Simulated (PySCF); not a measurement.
# C₄H₅F₃O: a tour of settings

Which settings matter for C₄H₅F₃O (`CCC(=O)C(F)(F)F`)?

Computed with PySCF 2.14.0, with density-fitted response routines of our own, on a single molecule, in the gas phase or a continuum. Atoms count from 0, in the outputs and in this text.

## 1. The molecule as given

13 atoms, charge 0, multiplicity 1; geometry from: GFN2-xTB.

Bonds of the start (Å): C0–C1 1.52, C1–C2 1.50, C2–O3 1.19, C2–C4 1.56, C4–F5 1.33, C4–F6 1.34, C4–F7 1.34, C0–H8 1.09, C0–H9 1.09, C0–H10 1.09, C1–H11 1.09, C1–H12 1.09.

## 2. NMR shieldings: PBE0/aug-pcSseg-1

Job settings and geometry (Å):

```
{"job": {"kind": "nmr", "xc": "PBE0", "basis": "aug-pcSseg-1", "pop": true, "grid": 0, "scf": {"max_cycle": 91}}, "charge": 0, "multiplicity": 1}
C     -1.888257     0.098532    -0.308567
C     -0.598973    -0.251580     0.420978
C      0.603264     0.325433    -0.255225
O      0.630686     0.990536    -1.246743
C      1.930508    -0.033347     0.489137
F      3.007900     0.472506    -0.101142
F      2.094902    -1.365401     0.562964
F      1.909806     0.420115     1.754339
H     -1.859933    -0.280776    -1.326386
H     -2.015574     1.176713    -0.352367
H     -2.739819    -0.336219     0.206221
H     -0.616072     0.119814     1.450332
H     -0.462827    -1.335839     0.481117
```

Method: GIAO PBE0/aug-pcSseg-1 NMR shielding, non-relativistic, gas phase.

The run is started by

```sh
$ OMP_NUM_THREADS=1 python probes_run.py task.json out
```

This one command runs all jobs of the session in turn.

Standard output:

```text
final grid: 11792 points
cycle   1  E = -529.3077302095  dE =  1.298e+00  |g| = 1.153e+00  |ddm| = 5.348e+00
cycle   2  E = -528.5873482300  dE =  7.204e-01  |g| = 2.330e+00  |ddm| = 3.865e+00
cycle   3  E = -529.5371550608  dE = -9.498e-01  |g| = 2.690e-01  |ddm| = 3.085e+00
cycle   4  E = -529.5481835070  dE = -1.103e-02  |g| = 1.260e-01  |ddm| = 4.404e-01
cycle   5  E = -529.5508106803  dE = -2.627e-03  |g| = 1.682e-02  |ddm| = 1.287e-01
cycle   6  E = -529.5508662445  dE = -5.556e-05  |g| = 6.127e-03  |ddm| = 2.907e-02
cycle   7  E = -529.5508736769  dE = -7.432e-06  |g| = 1.419e-03  |ddm| = 1.284e-02
cycle   8  E = -529.5508740367  dE = -3.598e-07  |g| = 4.345e-04  |ddm| = 2.497e-03
cycle   9  E = -529.5508740643  dE = -2.761e-08  |g| = 1.607e-04  |ddm| = 6.660e-04
cycle  10  E = -529.5508740681  dE = -3.817e-09  |g| = 3.123e-05  |ddm| = 2.497e-04
cycle  11  E = -529.5508740683  dE = -1.501e-10  |g| = 9.855e-06  |ddm| = 6.337e-05
converged SCF energy = -529.5508740683

GIAO shielding tensors (ppm)
atom      isotropic    diamagn.    paramagn.     s11        s22        s33       span
  0 C      178.962     271.189     -92.227    175.607    176.653    184.624      9.017
  1 C      153.135     264.252    -111.117    131.143    150.446    177.817     46.673
  2 C      -15.675     233.768    -249.443   -122.946     -6.694     82.617    205.563
  3 O     -310.336     382.421    -692.757   -898.449   -416.739    384.180   1282.629
  4 C       60.560     235.340    -174.780     46.080     53.566     82.034     35.954
  5 F      271.039     488.401    -217.362    189.790    283.756    339.570    149.780
  6 F      252.227     480.056    -227.829    165.959    248.187    342.533    176.574
  7 F      252.278     480.381    -228.103    165.901    248.207    342.725    176.824
  8 H       30.383      30.890      -0.507     26.379     28.094     36.677     10.298
  9 H       30.376      30.555      -0.179     26.378     28.082     36.668     10.290
 10 H       30.631      29.678       0.953     25.959     28.429     37.504     11.545
 11 H       28.583      28.517       0.066     23.396     29.335     33.018      9.622
 12 H       28.578      28.858      -0.280     23.386     29.326     33.021      9.635
```

It took 20 s on 1 thread of Arm Neoverse V1, shared host; peak memory 0.9 GiB.

It converged, yet the result is unsound: grid level 0 is too coarse.

## 3. Ultraviolet spectrum: KT2/pcSseg-0

Same as in step 2 but for these lines:

```diff
@@ -1,2 +1,2 @@
-{"job": {"kind": "nmr", "xc": "PBE0", "basis": "aug-pcSseg-1", "pop": true, "grid": 0, "scf": {"max_cycle": 91}}, "charge": 0, "multiplicity": 1}
+{"job": {"kind": "uv", "xc": "KT2", "basis": "pcSseg-0", "nstates": 12, "ntriplets": 2, "tda": true}, "charge": 0, "multiplicity": 1}
 C     -1.888257     0.098532    -0.308567
```

Method: TDA KT2/pcSseg-0, vertical, gas phase, core orbitals frozen in the response.

Standard output:

```text
coarse grid: 11792 points
cycle   1  E = -536.3796805094  dE =  1.308e+00  |g| = 1.342e+00  |ddm| = 3.717e+00
cycle   2  E = -534.2977971892  dE =  2.082e+00  |g| = 3.509e+00  |ddm| = 6.276e+00
cycle   3  E = -536.6917566966  dE = -2.394e+00  |g| = 4.791e-01  |ddm| = 5.276e+00
cycle   4  E = -536.7160437154  dE = -2.429e-02  |g| = 3.170e-01  |ddm| = 8.425e-01
cycle   5  E = -536.7349588102  dE = -1.892e-02  |g| = 4.682e-02  |ddm| = 3.802e-01
cycle   6  E = -536.7354673716  dE = -5.086e-04  |g| = 1.207e-02  |ddm| = 6.177e-02
cycle   7  E = -536.7354977753  dE = -3.040e-05  |g| = 4.121e-03  |ddm| = 1.271e-02
cycle   8  E = -536.7355013672  dE = -3.592e-06  |g| = 6.627e-04  |ddm| = 5.855e-03
final grid: 117712 points
cycle   9  E = -536.5819001018  dE =  1.934e-04  |g| = 4.858e-02  |ddm| = 5.195e-02
cycle  10  E = -536.5807635393  dE =  1.137e-03  |g| = 9.274e-02  |ddm| = 1.302e-01
cycle  11  E = -536.5821826645  dE = -1.419e-03  |g| = 2.148e-02  |ddm| = 1.039e-01
cycle  12  E = -536.5822737682  dE = -9.110e-05  |g| = 1.399e-03  |ddm| = 2.420e-02
cycle  13  E = -536.5822742083  dE = -4.401e-07  |g| = 2.833e-04  |ddm| = 1.947e-03
cycle  14  E = -536.5822742277  dE = -1.941e-08  |g| = 7.065e-05  |ddm| = 4.430e-04
cycle  15  E = -536.5822742285  dE = -8.278e-10  |g| = 2.331e-05  |ddm| = 8.683e-05
converged SCF energy = -536.5822742285

Static polarisability (au): isotropic 40.931, principal 33.358 43.170 46.266

Singlet excitations
state   eV       nm        f      main configurations
  1   4.2687    290.4   0.00036   H->L 1.00
  2   6.7057    184.9   0.03516   H-1->L 0.91
  3   6.9403    178.6   0.00215   H-2->L 0.98
  4   7.0453    176.0   0.00035   H-3->L 0.99
  5   7.1884    172.5   0.00101   H-4->L 0.99
  6   7.7637    159.7   0.01432   H-5->L 0.47, H-7->L 0.46
  7   7.7703    159.6   0.00093   H-6->L 0.94
  8   7.8849    157.2   0.00137   H->L+1 0.93
  9   8.1916    151.4   0.00124   H-8->L 0.92
 10   8.6220    143.8   0.00451   H-9->L 0.97
 11   8.7161    142.2   0.00181   H-10->L 0.95
 12   9.0099    137.6   0.00683   H->L+2 0.69, H-7->L 0.13, H-5->L 0.09

Triplet excitations (Tamm-Dancoff, eV): 3.5962 5.8321
```

It took 10 s on 1 thread of Arm Neoverse V1, shared host.

Frontier orbitals and where they lie:

| orbital | eV | atoms |
| --- | --- | --- |
| HOMO−3 | -9.77 | C0 29 %, F5 22 %, H10 18 % |
| HOMO−2 | -9.58 | C0 33 %, C1 20 %, O3 7 % |
| HOMO−1 | -9.16 | C0 26 %, C1 18 %, H9 13 % |
| HOMO | -6.84 | O3 64 %, C1 11 %, C4 10 % |
| LUMO | -2.76 | C2 47 %, O3 36 %, C4 5 % |
| LUMO+1 | 0.99 | C0 16 %, H11 14 %, H12 14 % |
| LUMO+2 | 2.11 | C4 29 %, C1 17 %, H11 10 % |

With each of the 12 states as a Gaussian band of 0.4 eV half-width at 1/e, the curve within the window shown has maxima at 184 nm (ε 1,500), 159 nm (ε 700), 140 nm (ε 440) L/(mol cm). Beyond the last state computed it falls off for lack of states. The curve at chosen wavelengths:

```
 nm  ε (L/mol/cm)
133           175
141           434
149           298
157           654
166           454
174           663
182          1443
190          1180
198           408
206            72
215             5
223             0
231             0
239             0
247             0
255             2
264             5
272             9
280            13
288            14
296            14
304            12
313             8
321             5
329             3
337             2
```

Ground-state properties from the same run:

| property | computed |
| --- | --- |
| dipole moment (D) | 2.63 |
| polarisability (Å³) | 6.07 |
| HOMO–LUMO gap (eV) | 4.08 |
| −ε(HOMO) (eV) | 6.84 |

## 4. NMR shieldings: X3LYP/pcSseg-1

Same as in step 3 but for these lines:

```diff
@@ -1,2 +1,2 @@
-{"job": {"kind": "uv", "xc": "KT2", "basis": "pcSseg-0", "nstates": 12, "ntriplets": 2, "tda": true}, "charge": 0, "multiplicity": 1}
+{"job": {"kind": "nmr", "xc": "X3LYP", "basis": "pcSseg-1", "pop": true}, "charge": 0, "multiplicity": 1}
 C     -1.888257     0.098532    -0.308567
```

Level: GIAO X3LYP/pcSseg-1 NMR shielding, non-relativistic, gas phase.

Standard output:

```text
coarse grid: 11792 points
cycle   1  E = -529.6100940743  dE =  1.288e+00  |g| = 1.238e+00  |ddm| = 3.180e+00
cycle   2  E = -528.7099195700  dE =  9.002e-01  |g| = 2.578e+00  |ddm| = 2.653e+00
cycle   3  E = -529.8673128409  dE = -1.157e+00  |g| = 3.019e-01  |ddm| = 2.109e+00
cycle   4  E = -529.8803966372  dE = -1.308e-02  |g| = 1.581e-01  |ddm| = 3.054e-01
cycle   5  E = -529.8845466768  dE = -4.150e-03  |g| = 2.072e-02  |ddm| = 1.127e-01
cycle   6  E = -529.8846321263  dE = -8.545e-05  |g| = 7.370e-03  |ddm| = 1.815e-02
cycle   7  E = -529.8846429279  dE = -1.080e-05  |g| = 1.769e-03  |ddm| = 6.333e-03
cycle   8  E = -529.8846434933  dE = -5.654e-07  |g| = 4.305e-04  |ddm| = 1.844e-03
final grid: 117712 points
cycle   9  E = -529.9652430042  dE = -3.466e-05  |g| = 7.229e-03  |ddm| = 1.840e-02
cycle  10  E = -529.9652279662  dE =  1.504e-05  |g| = 1.166e-02  |ddm| = 1.143e-02
cycle  11  E = -529.9652522546  dE = -2.429e-05  |g| = 2.150e-03  |ddm| = 8.026e-03
cycle  12  E = -529.9652531190  dE = -8.644e-07  |g| = 1.812e-04  |ddm| = 1.600e-03
cycle  13  E = -529.9652531215  dE = -2.517e-09  |g| = 1.193e-04  |ddm| = 1.561e-04
cycle  14  E = -529.9652531240  dE = -2.508e-09  |g| = 1.645e-05  |ddm| = 7.993e-05
cycle  15  E = -529.9652531241  dE = -5.582e-11  |g| = 3.921e-06  |ddm| = 1.779e-05
converged SCF energy = -529.9652531241

GIAO shielding tensors (ppm)
atom      isotropic    diamagn.    paramagn.     s11        s22        s33       span
  0 C      173.865     244.158     -70.294    170.659    171.008    179.927      9.269
  1 C      148.199     254.043    -105.845    127.119    144.372    173.105     45.986
  2 C      -18.699     252.064    -270.763   -125.921     -7.133     76.958    202.879
  3 O     -323.316     400.768    -724.084   -921.861   -434.444    386.357   1308.217
  4 C       54.137     245.862    -191.725     40.635     46.450     75.327     34.692
  5 F      274.900     468.982    -194.083    194.204    285.138    345.358    151.154
  6 F      255.993     474.905    -218.912    168.536    250.490    348.952    180.416
  7 F      255.982     474.557    -218.575    168.553    250.475    348.919    180.366
  8 H       30.552      29.614       0.938     26.529     28.350     36.777     10.248
  9 H       30.552      29.461       1.090     26.529     28.343     36.783     10.254
 10 H       30.767      28.219       2.548     26.120     28.621     37.560     11.440
 11 H       28.934      31.469      -2.535     23.912     29.786     33.103      9.191
 12 H       28.931      31.691      -2.760     23.906     29.780     33.106      9.200
```

Wall time 17 s (1 thread of Arm Neoverse V1, shared host); peak memory 0.78 GiB.

The references, computed at this level on geometries of the same kind, shield at (ppm): 1H TMS 31.81, 13C TMS 182.2, 19F CFCl3 167.1, 17O H2O 336.7. Their shielding less the atom's gives the shift. The references are single molecules in the gas phase, so shifts against H2O, NH3, PH3, H3PO4 or CFCl3 are not on the usual liquid scales and can be off by tens of ppm. Atoms listed in one row are averaged.

| atoms | environment | σ (ppm) | δ (ppm) |
| --- | --- | --- | --- |
| C2 | ketone carbonyl carbon | -18.7 | 200.9 |
| C4 | CF3 carbon | 54.1 | 128.0 |
| C1 | sp3 CH2 α to a carbonyl | 148.2 | 34.0 |
| C0 | methyl carbon | 173.9 | 8.3 |
| H11, H12 | hydrogen on an sp3 CH2 α to a carbonyl | 28.93 | 2.88 |
| H8, H9, H10 | hydrogen on a methyl carbon | 30.62 | 1.19 |
| O3 | ketone oxygen | -323.3 | 660.0 |
| F5, F6, F7 | fluorine of a CF3 group | 262.3 | -95.2 |

Charges from the same density, by scheme (e):

| atoms | Mulliken | IAO | Hirshfeld | ESP fit |
| --- | --- | --- | --- | --- |
| C0 | -0.16 | -0.40 | -0.10 | -0.26 |
| C1 | -0.26 | -0.30 | -0.07 | 0.18 |
| C2 | 0.11 | 0.35 | 0.16 | 0.42 |
| O3 | -0.30 | -0.35 | -0.20 | -0.43 |
| C4 | 0.82 | 0.77 | 0.26 | 0.43 |
| F5, F6, F7 | -0.26 | -0.28 | -0.09 | -0.18 |

Mayer bond orders: C0–C1 1.08, C1–C2 0.95, C2–O3 2.09, C2–C4 0.90, C4–F5 1.05, C4–F6 0.99, C4–F7 0.99.

## 5. Ultraviolet spectrum: CAM-B3LYP/def2-SVPD

Same as in step 4 but for these lines:

```diff
@@ -1,2 +1,2 @@
-{"job": {"kind": "nmr", "xc": "X3LYP", "basis": "pcSseg-1", "pop": true}, "charge": 0, "multiplicity": 1}
+{"job": {"kind": "uv", "xc": "CAM-B3LYP", "basis": "def2-SVPD", "nstates": 12, "ntriplets": 0, "tda": false, "grid": 1, "scf": {"conv": 1e-07}}, "charge": 0, "multiplicity": 1}
 C     -1.888257     0.098532    -0.308567
```

Level: TDDFT CAM-B3LYP/def2-SVPD, vertical, gas phase, core orbitals frozen in the response.

Standard output:

```text
final grid: 54160 points
cycle   1  E = -529.3691974394  dE =  1.395e+00  |g| = 1.205e+00  |ddm| = 4.703e+00
cycle   2  E = -528.9322111505  dE =  4.370e-01  |g| = 2.030e+00  |ddm| = 3.000e+00
cycle   3  E = -529.6454205733  dE = -7.132e-01  |g| = 1.810e-01  |ddm| = 2.045e+00
cycle   4  E = -529.6499273687  dE = -4.507e-03  |g| = 1.010e-01  |ddm| = 2.459e-01
cycle   5  E = -529.6516755875  dE = -1.748e-03  |g| = 1.244e-02  |ddm| = 1.076e-01
cycle   6  E = -529.6517064717  dE = -3.088e-05  |g| = 4.725e-03  |ddm| = 2.282e-02
cycle   7  E = -529.6517117978  dE = -5.326e-06  |g| = 1.324e-03  |ddm| = 9.606e-03
cycle   8  E = -529.6517123118  dE = -5.141e-07  |g| = 4.776e-04  |ddm| = 3.509e-03
cycle   9  E = -529.6517123535  dE = -4.163e-08  |g| = 1.494e-04  |ddm| = 6.383e-04
converged SCF energy = -529.6517123535

Static polarisability (au): isotropic 53.572, principal 45.309 55.741 59.667

Singlet excitations
state   eV       nm        f      main configurations
  1   4.4164    280.7   0.00007   H->L 0.98
  2   7.9561    155.8   0.00297   H->L+1 0.87
  3   8.1361    152.4   0.00181   H-2->L 0.57, H-3->L 0.37
  4   8.1970    151.3   0.08562   H-1->L 0.96
  5   8.5102    145.7   0.00000   H-3->L 0.53, H-2->L 0.34, H-9->L 0.08
  6   9.1510    135.5   0.01957   H->L+2 0.55, H->L+3 0.35
  7   9.2722    133.7   0.03850   H->L+2 0.37, H->L+3 0.35, H-4->L 0.18
  8   9.3628    132.4   0.00283   H->L+4 0.92
  9   9.4554    131.1   0.00001   H-6->L 0.75, H-9->L 0.08
 10   9.6580    128.4   0.08694   H-4->L 0.68, H->L+3 0.14
 11   9.7348    127.4   0.00364   H-1->L+1 0.92
 12   9.7924    126.6   0.00314   H-5->L 0.98
```

Wall time 38 s (1 thread of Arm Neoverse V1, shared host); peak memory 0.98 GiB.

This run: HOMO -9.96 eV, LUMO -0.49 eV; lowest singlet 4.42 eV.

[end of part 1 of 2]
